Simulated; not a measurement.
**GaNH4 + H2: a complex and its separated parts**

The complex below is one end of an elementary step. How strongly is it bound against its free parts?

Method: PBE0-D4/def2-TZVP structures, single points in def2-TZVPP, no counterpoise correction; program: unnamed code, Gaussian basis.

Levels: SPW92, PBE-D4, BLYP-D4, r2SCAN-D4, B97M-V, PBE0-D4, B3LYP-D4, r2SCAN0-D4, BHLYP-D4, CAM-B3LYP-D4, wB97X-V, wB97M-V, B2PLYP, PBE-QIDH, RPA on PBE, Hartree-Fock, MP2, CCSD, CCSD(T).

Correlated methods freeze the cores. Filled d shells of the heavier atoms are correlated. B3LYP uses VWN-RPA correlation. B2PLYP carries no dispersion term here.

94 further runs of the same task are left out: 94 set aside as unsound or not needed.

## Step 1: The system as given

The complex: 8 atoms, charge 0, spin multiplicity 1.

Atoms are counted from 1 here; the program's logs count them from 0.

Bond lengths: Ga1–N2 1.815 Å, Ga1–H3 1.561 Å, Ga1–H4 1.561 Å, N2–H7 1.006 Å, N2–H8 1.006 Å, H5–H6 0.748 Å. Angles: N2–Ga1–H3 116.8°, N2–Ga1–H4 116.8°, H3–Ga1–H4 126.4°, Ga1–N2–H7 124.0°, Ga1–N2–H8 124.0°, H7–N2–H8 111.9°.

Geometry (Å):

| atom | x (Å) | y (Å) | z (Å) |
| --- | --- | --- | --- |
| Ga1 | -0.4385 | 0.5725 | -0.6525 |
| N2 | 1.3287 | 0.3819 | -0.2862 |
| H3 | -1.0346 | -0.3636 | -1.7506 |
| H4 | -1.2092 | 1.6684 | 0.1491 |
| H5 | -0.8287 | -1.4494 | 1.4739 |
| H6 | -1.5745 | -1.4650 | 1.4219 |
| H7 | 1.9305 | -0.2798 | -0.7455 |
| H8 | 1.8262 | 0.9352 | 0.3902 |

Its parts: GaNH4 holds atoms 1, 2, 3, 4, 7, 8; H2 holds atoms 5, 6. Each part counts its atoms afresh in its own runs.

## Step 2: Relaxing GaNH4 alone

Input file relax-a/in.yaml:

```yaml
crystal:
  periodic: [false, false, false]
  atoms:
    - {symbol: Ga, position_ang: [-0.438481, 0.572525, -0.652533]}
    - {symbol: N, position_ang: [1.328674, 0.381945, -0.286233]}
    - {symbol: H, position_ang: [-1.034556, -0.363614, -1.750636]}
    - {symbol: H, position_ang: [-1.209236, 1.668358, 0.149057]}
    - {symbol: H, position_ang: [1.930534, -0.279849, -0.745529]}
    - {symbol: H, position_ang: [1.826182, 0.935210, 0.390179]}
basis:
  gaussian: {orbitals: def2-TZVP}
hamiltonian: {xc: pbe0, dispersion: d4}
relax: {f_tol: 0.005, max_steps: 200}
```

Launch:

```console
dft run in.yaml --threads 2 --pin off --events-out ev --progress --plain --max-ram 4352MiB
```

The runs that follow: Relaxing H2 alone; SPW92/def2-TZVPP; PBE-D4/def2-TZVPP; BLYP-D4/def2-TZVPP; r2SCAN-D4/def2-TZVPP; B97M-V/def2-TZVPP; PBE0-D4/def2-TZVPP; B3LYP-D4/def2-TZVPP; r2SCAN0-D4/def2-TZVPP; BHLYP-D4/def2-TZVPP; CAM-B3LYP-D4/def2-TZVPP; wB97X-V/def2-TZVPP; wB97M-V/def2-TZVPP; B2PLYP/def2-TZVPP; PBE-QIDH/def2-TZVPP; RPA on PBE/def2-TZVPP; CCSD(T)/def2-TZVPP; Vibrations of GaNH4; Vibrations of H2.

Before running it: what results should come out? Wanted: complex less parts, CCSD(T)/def2-TZVPP; with zero-point energy; largest T1 diagnostic.

**Answer**, as computed:

| quantity | value |
| --- | --- |
| complex less parts, CCSD(T)/def2-TZVPP | -0.0254 eV |
| with zero-point energy | +0.0171 eV |
| largest T1 diagnostic | 0.014 |

What this shows: At CCSD(T) the complex lies 0.0254 eV below its parts. r2SCAN-D4 is the best functional here (-0.0015 eV from CCSD(T)); SPW92 is the worst (-0.0497 eV). By rung, the mean size of the error is: LDA 0.0497, GGA 0.0100, meta-GGA 0.0037, hybrid 0.0091, range-separated hybrid 0.0069, double hybrid 0.0111 eV. PBE-D4 gives a relative energy 0.0161 eV too low, an error of 63 % of the reference. No counterpoise was applied, and triple zeta lacks some correlation, so the CCSD(T) reference has a basis error of its own, and close matches with it are partly luck.

Timing: 160 of the runs behind this (inputs of 2 to 8 atoms) took 0.1 to 82 s of wall time each (median 2 s), on 2 threads of Intel Xeon Platinum 8375C. Among them: PBE-D4/def2-TZVPP (7 runs, 2 to 8 atoms), 0.15 to 2.1 s each; PBE0-D4/def2-TZVPP (7 runs, 2 to 8 atoms), 0.15 to 2.9 s each; r2SCAN0-D4/def2-TZVPP (7 runs, 2 to 8 atoms), 0.3 to 3.9 s each; r2SCAN-D4/def2-TZVPP (7 runs, 2 to 8 atoms), 0.3 to 3.2 s each; B97M-V/def2-TZVPP (7 runs, 2 to 8 atoms), 0.35 to 8.5 s each; PBE0-D4/def2-TZVP (2 runs, 8 atoms), 36 to 62 s each. This isn't a like-for-like benchmark. The hosts were shared, and the program was a development build.
